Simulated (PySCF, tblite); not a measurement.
# AsFH₄O, a complex of two parts: NMR shifts, interaction energy, infrared bands, spin-spin couplings, core binding energies and electronic excitations

What NMR shifts, interaction energy, infrared bands, spin-spin couplings, core binding energies and electronic excitations should one expect for `F[AsH2]` with `O`?

Computed with tblite 0.8.0 and PySCF 2.14.0; each step states its level. No surroundings beyond the atoms listed, unless a continuum is named. Atoms count from 0, parts from 1.

### Step 1. Starting point

7 atoms, charge 0, multiplicity 1; geometry: rigid parts in contact. Parts: 1 = atoms 0–3, `F[AsH2]`, charge 0; 2 = atoms 4–6, `O`, charge 0.

### Step 2. Docking the parts with GFN2-xTB

Job settings and geometry (Å):

```
{"job": {"kind": "dock", "xc": "GFN2-xTB", "basis": "xTB"}, "charge": 0, "multiplicity": 1, "parts": [{"atoms": "0-3", "charge": 0, "multiplicity": 1}, {"atoms": "4-6", "charge": 0, "multiplicity": 1}]}
As     0.020750     0.038236     0.676154
F      0.886309     1.050081    -0.522619
H     -1.261335     0.130973    -0.090330
H      0.354276    -1.219289    -0.063206
O     -0.187259    -0.946926     3.603129
H      0.315786    -0.225365     3.985783
H     -0.719226    -0.578135     2.895277
```

With the program's defaults for keys left out, this is: GFN2-xTB search for minima from random contacts, gas phase.

The run is started by

```
OMP_NUM_THREADS=1 python cluster_run.py task.json out
```

One launch serves the whole session: the jobs run in the order shown.

The log of the run:

```text
step      E/eV     max force
  0    -359.55167    0.335
  1    -359.55533    0.327
  2    -359.57309    0.397
  3    -359.58255    0.504
  4    -359.61112    0.592
  5    -359.63114    0.451
  6    -359.64922    0.333
  7    -359.66360    0.880
  8    -359.69041    0.681
  9    -359.70287    0.839
 10    -359.73492    0.463
 11    -359.74421    0.359
 12    -359.75067    0.226
 13    -359.75312    0.569
 14    -359.75755    0.199
 15    -359.76041    0.174
 16    -359.77066    0.339
 17    -359.77506    0.267
 18    -359.77835    0.195
 19    -359.77840    0.657
 20    -359.78478    0.224
 21    -359.78847    0.187
 22    -359.79048    0.794
 23    -359.79699    0.237
 24    -359.80014    0.205
 25    -359.75656    1.930
 26    -359.80486    0.169
 27    -359.80807    0.165
 28    -359.78334    1.719
 29    -359.81442    0.093
 30    -359.81770    0.112
 31    -359.81161    1.095
 32    -359.82282    0.125
 33    -359.82512    0.156
 34    -359.82508    0.885
 35    -359.83203    0.185
 36    -359.83551    0.169
 37    -359.84928    0.764
 38    -359.86200    0.131
 39    -359.87456    0.227
 40    -359.87737    0.088
 41    -359.87814    0.112
 42    -359.87884    0.104
 43    -359.87946    0.201
 44    -359.88006    0.132
 45    -359.88060    0.123
 46    -359.88135    0.114
 47    -359.88218    0.104
 48    -359.88446    0.142
 49    -359.88715    0.158
 50    -359.88936    0.117
 51    -359.89057    0.109
 52    -359.89161    0.099
 53    -359.89301    0.126
 54    -359.89514    0.196
 55    -359.89670    0.406
 56    -359.90031    0.159
 57    -359.90255    0.119
 58    -359.90351    0.132
 59    -359.90424    0.132
 60    -359.90509    0.121
 61    -359.90613    0.102
 62    -359.90713    0.071
 63    -359.90422    0.485
 64    -359.90765    0.040
 65    -359.90776    0.025
 66    -359.90783    0.034
 67    -359.90787    0.028
 68    -359.90824    0.048
 69    -359.90859    0.058
 70    -359.90900    0.043
 71    -359.90916    0.021
 72    -359.90916    0.085
 73    -359.90926    0.030
 74    -359.90928    0.024
 75    -359.90937    0.023
 76    -359.90947    0.045
 77    -359.90966    0.073
 78    -359.90987    0.079
 79    -359.91005    0.039
 80    -359.91008    0.006

distinct minima (kcal/mol above the one taken): 0.00 -0.56 3.56
by PBE0-D3(BJ)/def2-SVP single points: 0.00 1.80 3.93
binding energy -9.352 kcal/mol
```

Along the way:

```tsv
step	energy from step 0 (eV)	largest force (eV/Å)
0	0.0000	0.3357
3	-0.0309	0.5033
6	-0.0976	0.3326
9	-0.1512	0.8391
12	-0.1990	0.2259
15	-0.2087	0.1738
18	-0.2267	0.1952
21	-0.2368	0.1876
24	-0.2485	0.2041
27	-0.2564	0.1650
30	-0.2660	0.1118
33	-0.2735	0.1564
36	-0.2838	0.1693
39	-0.3229	0.2267
42	-0.3272	0.1035
45	-0.3289	0.1227
48	-0.3328	0.1419
51	-0.3389	0.1093
54	-0.3435	0.1961
57	-0.3509	0.1196
60	-0.3534	0.1212
63	-0.3526	0.4846
66	-0.3562	0.0337
69	-0.3569	0.0570
72	-0.3575	0.0853
75	-0.3577	0.0233
78	-0.3582	0.0780
80	-0.3584	0.0055
```

Distances of close pairs at the start and the end, largest changes first:

```tsv
bond	before (Å)	after (Å)	change (Å)
As0–F1	1.792	1.811	+0.020
As0–H3	1.496	1.487	-0.009
As0–H2	1.497	1.490	-0.007
O4–H6	0.959	0.960	+0.000
O4–H5	0.959	0.959	+0.000
```

Contacts between the parts in the structure taken on (a selection, picked against the atoms' radii; other short pairs can be missing):

```tsv
atoms	distance (Å)	kind (by distance and angle)	angle (°)
As0···O4	2.69	pnictogen bond	166
```

Minima and a leading contact of each: 0.00 kcal/mol, As0···O4 2.69 Å (pnictogen bond); -0.56 kcal/mol, As0···O4 2.75 Å (pnictogen bond); 3.56 kcal/mol, F1···O4 2.87 Å (at van der Waals distance).

### Step 3. Geometry optimisation at PBE0-D3(BJ)/def2-TZVPD

Job settings and geometry (Å):

```
{"job": {"xc": "PBE0", "basis": "def2-TZVPD", "d3": "d3bj", "grid": 3, "kind": "geom", "shake": 0.01}, "charge": 0, "multiplicity": 1, "parts": [{"atoms": "0-3", "charge": 0, "multiplicity": 1}, {"atoms": "4-6", "charge": 0, "multiplicity": 1}]}
As     0.403648     0.362653     0.646399
F      0.608838     0.765264    -1.115530
H     -1.103330     0.207860     0.438070
H      0.623411    -1.060559     0.386615
O     -0.287235    -0.707122     2.993887
H      0.317346    -0.450800     3.704655
H     -1.122758    -0.901725     3.407245
```

The log of the run:

```text
step   0  E = -2412.98539418  max force = 0.026046
step   1  E = -2412.98770505  max force = 0.017998
step   2  E = -2412.98857473  max force = 0.001441
step   3  E = -2412.98864441  max force = 0.000702
step   4  E = -2412.98874323  max force = 0.001343
step   5  E = -2412.98882228  max force = 0.001403
step   6  E = -2412.98890081  max force = 0.000873
step   7  E = -2412.98895356  max force = 0.000553
step   8  E = -2412.98898207  max force = 0.000425
step   9  E = -2412.98899899  max force = 0.000437
step  10  E = -2412.98901794  max force = 0.000350
step  11  E = -2412.98903010  max force = 0.000340
optimisation converged
```

Wall time 3.3 min (1 thread of Arm Neoverse N1, shared host); peak memory 0.64 GiB.

The steps of the relaxation:

```tsv
step	energy from step 0 (eV)	largest force component (eV/Å)
0	0.0000	1.3393
1	-0.0629	0.9255
2	-0.0865	0.0741
3	-0.0884	0.0361
4	-0.0911	0.0691
5	-0.0933	0.0721
6	-0.0954	0.0449
7	-0.0969	0.0284
8	-0.0976	0.0219
9	-0.0981	0.0225
10	-0.0986	0.0180
11	-0.0989	0.0175
```

Distances of close pairs at the start and the end, largest changes first:

```tsv
bond	before (Å)	after (Å)	change (Å)
As0–H3	1.463	1.524	+0.061
As0–F1	1.819	1.772	-0.047
O4–H6	0.952	0.961	+0.009
O4–H5	0.968	0.961	-0.007
As0–H2	1.529	1.529	-0.000
```

The end geometry stands in the next job.

```tsv
at the end point	value
point group (found at 0.08 Å tolerance)	C1
rotational constants (GHz, main isotopes)	68.553, 2.589, 2.566
dipole moment (D)	4.51
```

Contacts at the end point (a selection, picked against the atoms' radii; other short pairs can be missing):

```tsv
atoms	distance (Å)	kind (by distance and angle)	angle (°)
As0···O4	2.72	pnictogen bond	166
```

Against the parts relaxed at this level the binding energy is -5.50 kcal/mol, without counterpoise.

### Step 4. Shielding tensors: PBE0/pcSseg-2

Job settings and geometry (Å):

```
{"job": {"kind": "nmr", "xc": "PBE0", "basis": "pcSseg-2", "pop": true}, "charge": 0, "multiplicity": 1, "parts": [{"atoms": "0-3", "charge": 0, "multiplicity": 1}, {"atoms": "4-6", "charge": 0, "multiplicity": 1}]}
As     0.482599     0.418048     0.705549
F      0.693965     0.939763    -0.975143
H     -1.036251     0.284643     0.593575
H      0.685578    -1.061424     0.401100
O     -0.201837    -0.884018     2.993486
H      0.023709    -0.316929     3.735924
H     -1.135001    -1.088058     3.099048
```

Level: GIAO PBE0/pcSseg-2 NMR shielding, non-relativistic, gas phase.

The log of the run:

```text
coarse grid: 27704 points
cycle   1  E = -2412.8868753834  dE = -8.524e-01  |g| = 1.220e+00  |ddm| = 1.766e+00
cycle   2  E = -2412.6602656499  dE =  2.266e-01  |g| = 1.658e+00  |ddm| = 9.756e-01
cycle   3  E = -2413.0171899442  dE = -3.569e-01  |g| = 2.572e-01  |ddm| = 6.860e-01
cycle   4  E = -2413.0259772941  dE = -8.787e-03  |g| = 9.741e-02  |ddm| = 1.242e-01
cycle   5  E = -2413.0271209599  dE = -1.144e-03  |g| = 2.330e-02  |ddm| = 4.242e-02
cycle   6  E = -2413.0272055845  dE = -8.462e-05  |g| = 4.934e-03  |ddm| = 1.023e-02
cycle   7  E = -2413.0272077500  dE = -2.166e-06  |g| = 9.043e-04  |ddm| = 2.445e-03
final grid: 57376 points
cycle   8  E = -2413.0272373848  dE = -1.101e-07  |g| = 1.106e-03  |ddm| = 1.631e-03
cycle   9  E = -2413.0272373146  dE =  7.019e-08  |g| = 1.450e-03  |ddm| = 1.265e-03
cycle  10  E = -2413.0272375412  dE = -2.266e-07  |g| = 1.186e-04  |ddm| = 5.872e-04
cycle  11  E = -2413.0272375439  dE = -2.706e-09  |g| = 4.098e-05  |ddm| = 8.926e-05
cycle  12  E = -2413.0272375441  dE = -2.256e-10  |g| = 4.777e-06  |ddm| = 1.806e-05
converged SCF energy = -2413.0272375441

GIAO shielding tensors (ppm)
atom      isotropic    diamagn.    paramagn.     s11        s22        s33       span
  0 As    1175.133    2872.818   -1697.686    537.116   1121.595   1866.687   1329.571
  1 F      466.213     469.186      -2.973    386.370    441.245    571.024    184.654
  2 H       24.804      29.402      -4.598     17.509     25.277     31.625     14.115
  3 H       24.619      28.531      -3.912     17.388     24.800     31.668     14.280
  4 O      321.568     387.379     -65.811    298.466    319.467    346.770     48.305
  5 H       30.687      29.164       1.523     22.934     25.484     43.641     20.707
  6 H       30.579      29.751       0.828     22.569     25.489     43.678     21.109

== part 1 alone, relaxed ==
coarse grid: 17576 points
cycle   1  E = -2336.5633080275  dE = -8.561e-01  |g| = 1.052e+00  |ddm| = 1.484e+00
cycle   2  E = -2336.3925945080  dE =  1.707e-01  |g| = 1.430e+00  |ddm| = 7.585e-01
cycle   3  E = -2336.6251701484  dE = -2.326e-01  |g| = 2.887e-01  |ddm| = 5.884e-01
cycle   4  E = -2336.6374323392  dE = -1.226e-02  |g| = 7.777e-02  |ddm| = 1.262e-01
cycle   5  E = -2336.6378815562  dE = -4.492e-04  |g| = 7.918e-03  |ddm| = 2.612e-02
cycle   6  E = -2336.6378879550  dE = -6.399e-06  |g| = 1.755e-03  |ddm| = 6.621e-03
final grid: 35424 points
cycle   7  E = -2336.6379075824  dE = -1.579e-07  |g| = 2.218e-03  |ddm| = 3.280e-03
cycle   8  E = -2336.6379070721  dE =  5.102e-07  |g| = 3.143e-03  |ddm| = 3.048e-03
cycle   9  E = -2336.6379084050  dE = -1.333e-06  |g| = 3.966e-04  |ddm| = 1.420e-03
cycle  10  E = -2336.6379084346  dE = -2.958e-08  |g| = 8.334e-05  |ddm| = 2.485e-04
cycle  11  E = -2336.6379084356  dE = -1.015e-09  |g| = 3.819e-06  |ddm| = 4.899e-05
cycle  12  E = -2336.6379084356  dE = -1.819e-12  |g| = 1.390e-06  |ddm| = 4.176e-06
converged SCF energy = -2336.6379084356

GIAO shielding tensors (ppm)
atom      isotropic    diamagn.    paramagn.     s11        s22        s33       span
  0 As    1079.011    2872.336   -1793.325    347.072   1021.869   1868.091   1521.019
  1 F      517.889     468.446      49.442    400.866    489.341    663.460    262.594
  2 H       24.160      27.816      -3.656     17.844     22.750     31.886     14.042
  3 H       24.159      27.814      -3.654     17.844     22.750     31.885     14.041

== part 2 alone, relaxed ==
coarse grid: 2328 points
cycle   1  E = -76.3078521111  dE = -6.647e-03  |g| = 6.604e-01  |ddm| = 9.317e-01
cycle   2  E = -76.2135593231  dE =  9.429e-02  |g| = 9.830e-01  |ddm| = 6.975e-01
cycle   3  E = -76.3855048000  dE = -1.719e-01  |g| = 2.975e-02  |ddm| = 4.269e-01
cycle   4  E = -76.3856552252  dE = -1.504e-04  |g| = 5.150e-03  |ddm| = 1.154e-02
cycle   5  E = -76.3856585464  dE = -3.321e-06  |g| = 6.270e-04  |ddm| = 2.279e-03
final grid: 21952 points
cycle   6  E = -76.3813739577  dE = -2.466e-05  |g| = 2.603e-03  |ddm| = 7.344e-03
cycle   7  E = -76.3813731046  dE =  8.530e-07  |g| = 3.315e-03  |ddm| = 2.155e-03
cycle   8  E = -76.3813748977  dE = -1.793e-06  |g| = 2.602e-04  |ddm| = 1.331e-03
cycle   9  E = -76.3813749085  dE = -1.087e-08  |g| = 1.847e-05  |ddm| = 9.003e-05
cycle  10  E = -76.3813749086  dE = -4.958e-11  |g| = 2.796e-06  |ddm| = 8.476e-06
converged SCF energy = -76.3813749086

GIAO shielding tensors (ppm)
atom      isotropic    diamagn.    paramagn.     s11        s22        s33       span
  0 O      329.139     382.994     -53.855    304.253    322.130    361.033     56.779
  1 H       30.887      30.811       0.075     23.562     25.008     44.090     20.528
  2 H       30.887      30.811       0.075     23.562     25.008     44.090     20.528
```

It took 33 s on 1 thread of Arm Neoverse N1, shared host; peak memory 0.73 GiB.

No reference compound was run at this level, so shieldings alone are listed.

```tsv
atoms	environment	σ (ppm)
H3	hydrogen on an arsenic bonded to F	24.62
H2	hydrogen on an arsenic bonded to F	24.80
H6	hydrogen on an oxygen	30.58
H5	hydrogen on an oxygen	30.69
As0	arsenic bonded to F, 2 H	1175
F1	fluorine bonded to As	466.2
O4	oxygen bonded to 2 H	321.6
```

Charges from the same density, by scheme (e):

```tsv
atoms	Mulliken	IAO	Hirshfeld	ESP fit
As0	0.40	0.59	0.23	0.12
F1	-0.41	-0.55	-0.25	-0.27
O4	-0.41	-0.70	-0.26	-0.71
```

Mayer bond orders: As0–F1 0.79.

Against the parts alone, each relaxed by itself:

```tsv
atom	σ alone (ppm)	σ in the cluster	shift on binding (ppm)
As0	1079.01	1175.13	-96.12
F1	517.89	466.21	+51.68
O4	329.14	321.57	+7.57
H2	24.16	24.80	-0.64
H3	24.16	24.62	-0.46
H6	30.89	30.58	+0.31
H5	30.89	30.69	+0.20
```

(Continued in part 2 of 3.)
